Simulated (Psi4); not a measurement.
**BLYP/def2-SVP (core potential) run of TeCl2 (SMILES Cl[Te]Cl)**

What is the vertical singlet–triplet gap of TeCl2 at BLYP/def2-SVP (core potential)? 

Program for the calculation: Psi4 1.11.

## (1) The structure to begin with

The species is TeCl2 (3 atoms), meant as a singlet with charge 0. SMILES: `Cl[Te]Cl`. Geometry: a GFN2-xTB relaxation, a rough one for these elements and not checked as a minimum.

Bond lengths: Te1–Cl2 2.328 Å, Te1–Cl3 2.328 Å. Angles: Cl2–Te1–Cl3 96.2°.

## (2) Energy and forces at BLYP/def2-SVP (core potential)

File cl2te.json:

```json
{
  "schema_name": "qcschema_input",
  "schema_version": 1,
  "molecule": {
    "schema_name": "qcschema_molecule",
    "schema_version": 2,
    "symbols": ["Te", "Cl", "Cl"],
    "geometry": [0.0096943, -0.01375721, -1.95828539, 3.27009547, -0.03407176, 0.99573449, -3.27978976, 0.04784787, 0.9625698],
    "molecular_charge": 0,
    "molecular_multiplicity": 1,
    "fix_symmetry": "c1",
    "fix_com": true,
    "fix_orientation": true
  },
  "driver": "gradient",
  "model": {
    "method": "blyp",
    "basis": "def2-SVP"
  },
  "keywords": {
    "reference": "rks",
    "puream": true,
    "e_convergence": 1e-09,
    "d_convergence": 1e-08,
    "scf_type": "pk",
    "dft_radial_points": 99,
    "dft_spherical_points": 590
  }
}
```

Started as:

```bash
psi4 --qcschema cl2te.json -n 1 --memory 1600MB
```

stdout:

```text
[...]
    !!!  WARNING: ECP capability is in beta. Please check occupations closely.  !!!
[...]
  Running in c1 symmetry.
[...]
  Nuclear repulsion =  229.590786801263022
[...]
  Multiplicity = 1
[...]
  Nalpha       = 29
  Nbeta        = 29
[...]
    Number of basis functions: 62
[...]
   @RKS iter   1: -1187.94548623810647   -1.73656e+00   7.67337e-03 DIIS/ADIIS
[...]
   @RKS iter  11: -1188.08957625670496    6.82121e-13   5.35536e-09 DIIS
[...]
    Orbital Energies [Eh]
    ---------------------
    Doubly Occupied:
       1A   -100.709606     2A   -100.709593     3A     -9.176371
       4A     -9.176364     5A     -7.015368     6A     -7.015361
       7A     -7.005401     8A     -7.005383     9A     -7.003264
      10A     -7.003256    11A     -6.097774    12A     -4.278447
      13A     -4.275148    14A     -4.253612    15A     -1.563502
      16A     -1.561908    17A     -1.544269    18A     -1.541626
      19A     -1.537069    20A     -0.767368    21A     -0.734232
      22A     -0.569946    23A     -0.374243    24A     -0.346692
      25A     -0.308120    26A     -0.287108    27A     -0.277233
      28A     -0.273900    29A     -0.185243
[...]
  @RKS Final Energy: -1188.08957625670496
   => Energetics <=
    Nuclear Repulsion Energy =            229.5907868012630217
    One-Electron Energy =               -2195.4202926288580784
    Two-Electron Energy =                 854.9926331765925624
    DFT Exchange-Correlation Energy =     -77.2527036057024219
    Empirical Dispersion Energy =           0.0000000000000000
    VV10 Nonlocal Energy =                  0.0000000000000000
    Total Energy =                      -1188.0895762567049587
[...]
 Multipole Moments:
 ------------------------------------------------------------------------------------
     Multipole            Electronic (a.u.)      Nuclear  (a.u.)        Total (a.u.)
 ------------------------------------------------------------------------------------
 L = 1.  Multiply by 2.5417464519 to convert [e a0] to [Debye]
 Dipole X            :         -0.0641402            0.0678603            0.0037200
 Dipole Y            :          0.0906002           -0.0959792           -0.0053789
 Dipole Z            :         12.9422306          -13.7076764           -0.7654458
 Magnitude           :                                                    0.7654737
[...]
  -Total Gradient:
     Atom            X                  Y                   Z
    ------   -----------------  -----------------  -----------------
       1       -0.000156150536     0.000202102327     0.028730569599
       2       -0.021976480505     0.000174961273    -0.014451780245
       3        0.022132465120    -0.000376797936    -0.014240952152
[...]
```

The result, in JSON:

```text
{
 "driver": "gradient",
 "model": {
  "method": "blyp",
  "basis": "def2-SVP"
 },
 "success": true,
 "return_result": [-0.0001561505357051638, 0.0002021023266136797, 0.028730569599239336, -0.021976480504544163, 0.00017496127277166827, -0.014451780245200621, 0.022132465120174208, -0.000376797935811446, -0.01424095215198709],
 "properties": {
  "calcinfo_nbasis": 62,
  "calcinfo_nmo": 62,
  "calcinfo_nalpha": 29,
  "calcinfo_nbeta": 29,
  "calcinfo_natom": 3,
  "nuclear_repulsion_energy": 229.59078680126302,
  "return_energy": -1188.089576256705,
  "return_gradient": [-0.0001561505357051638, 0.0002021023266136797, 0.028730569599239336, -0.021976480504544163, 0.00017496127277166827, -0.014451780245200621, 0.022132465120174208, -0.000376797935811446, -0.01424095215198709],
  "scf_one_electron_energy": -2195.420292628858,
  "scf_two_electron_energy": 854.9926331765926,
  "scf_xc_energy": -77.25270360570242,
  "scf_dipole_moment": [0.003720036874979904, -0.005378937991739927, -0.7654458106553328],
  "scf_total_energy": -1188.089576256705,
  "scf_total_gradient": [-0.0001561505357051638, 0.0002021023266136797, 0.028730569599239336, -0.021976480504544163, 0.00017496127277166827, -0.014451780245200621, 0.022132465120174208, -0.000376797935811446, -0.01424095215198709],
  "scf_iterations": 11
 }
}
```

Wall time 10 s (1 thread of Intel Xeon Platinum 8259CL at 2.50GHz (Skylake/Cascade Lake), shared host); peak memory 0.46 GiB.

## (3) The triplet at the same level

File cl2te.dat:

```
memory 1.6 GB

molecule {
  0 3
  Te     0.005130    -0.007280    -1.036280
  Cl     1.730460    -0.018030     0.526920
  Cl    -1.735590     0.025320     0.509370
  symmetry c1
  no_reorient
  no_com
}

set {
  reference            uks
  puream               true
  e_convergence        1e-09
  d_convergence        1e-08
  scf_type             pk
  dft_radial_points    99
  dft_spherical_points 590
  maxiter              200
}

energy_value, wavefunction = gradient("blyp/def2-SVP", return_wfn=True)
oeprop(wavefunction, "QUADRUPOLE", "DIPOLE", "WIBERG_LOWDIN_INDICES")
```

Started as:

```bash
psi4 -n 1 cl2te.dat cl2te.out
```

cl2te.out:

```text
[...]
    !!!  WARNING: ECP capability is in beta. Please check occupations closely.  !!!
[...]
  Running in c1 symmetry.
[...]
  Nuclear repulsion =  229.590786711664407
[...]
  Multiplicity = 3
[...]
  Nalpha       = 30
  Nbeta        = 28
[...]
    Number of basis functions: 62
[...]
   @UKS iter   1: -1187.84103755589513   -1.65222e+00   8.32924e-03 DIIS/ADIIS
[...]
   @UKS iter  15: -1188.02570503302968   -3.41061e-12   6.53812e-09 DIIS
[...]
   @S^2 Observed:                2.001178801E+00
[...]
    Orbital Energies [Eh]
    ---------------------
    Alpha Occupied:
       1A   -100.702448     2A   -100.702417     3A     -9.170132
       4A     -9.170104     5A     -7.007253     6A     -7.007224
       7A     -7.000788     8A     -7.000760     9A     -6.998178
      10A     -6.998146    11A     -6.102163    12A     -4.277589
      13A     -4.272393    14A     -4.270460    15A     -1.558038
      16A     -1.557194    17A     -1.556978    18A     -1.551869
      19A     -1.551448    20A     -0.769762    21A     -0.734289
      22A     -0.582841    23A     -0.372467    24A     -0.350131
      25A     -0.324793    26A     -0.285821    27A     -0.283353
      28A     -0.271534    29A     -0.215044    30A     -0.122134
    Alpha Virtual:
[...]
  @UKS Final Energy: -1188.02570503302968
   => Energetics <=
    Nuclear Repulsion Energy =            229.5907867116644070
    One-Electron Energy =               -2195.4693382662803742
    Two-Electron Energy =                 855.1230535448554519
    DFT Exchange-Correlation Energy =     -77.2702070232690374
    Empirical Dispersion Energy =           0.0000000000000000
    VV10 Nonlocal Energy =                  0.0000000000000000
    Total Energy =                      -1188.0257050330296806
[...]
  -Total Gradient:
     Atom            X                  Y                   Z
    ------   -----------------  -----------------  -----------------
       1       -0.000436402847     0.000639423895     0.091003440848
       2       -0.030658093093     0.000066563836    -0.045642992185
       3        0.031094307400    -0.000705687536    -0.045317695490
[...]
 Multipole Moments:
 ------------------------------------------------------------------------------------
     Multipole            Electronic (a.u.)      Nuclear  (a.u.)        Total (a.u.)
 ------------------------------------------------------------------------------------
 L = 1.  Multiply by 2.5417464519 to convert [e a0] to [Debye]
 Dipole X            :         -0.0647677            0.0678601            0.0030924
 Dipole Y            :          0.0914296           -0.0959792           -0.0045496
 Dipole Z            :         13.0601673          -13.7076765           -0.6475092
 Magnitude           :                                                    0.6475325
 L = 2.  Multiply by 1.3450342976 to convert [e a0^2] to [Debye ang]
 Quadrupole XX       :       -404.5621379          364.6615256          -39.9006123
 Quadrupole XY       :          4.6030163           -4.5651313            0.0378850
[...]
```

Wall time 19 s (1 thread of Intel Xeon Platinum 8259CL at 2.50GHz (Skylake/Cascade Lake), shared host); peak memory 0.46 GiB.

## (4) What came out

Level: BLYP/def2-SVP (core potential).

| quantity | value |
| --- | --- |
| singlet: total energy | -1188.08958 Eh |
| singlet: dipole moment | 1.95 D |
| singlet: HOMO energy | -5.04 eV |
| singlet: LUMO energy | -3.19 eV |
| singlet: HOMO–LUMO gap | 1.85 eV |
| singlet: largest force on an atom | 1.477 eV/Å |
| triplet: total energy | -1188.02571 Eh |
| triplet: dipole moment | 1.65 D |
| triplet: HOMO energy (highest over α and β) | -3.32 eV |
| triplet: ⟨S²⟩ | 2.001 |
| triplet: largest force on an atom | 4.680 eV/Å |
| vertical energy of the triplet above the singlet | 1.738 eV |

At this shape the triplet lies 1.74 eV (168 kJ/mol) above the singlet. The largest force (singlet) is 1.48 eV/Å: the shape isn't a stationary point for this species at this level.
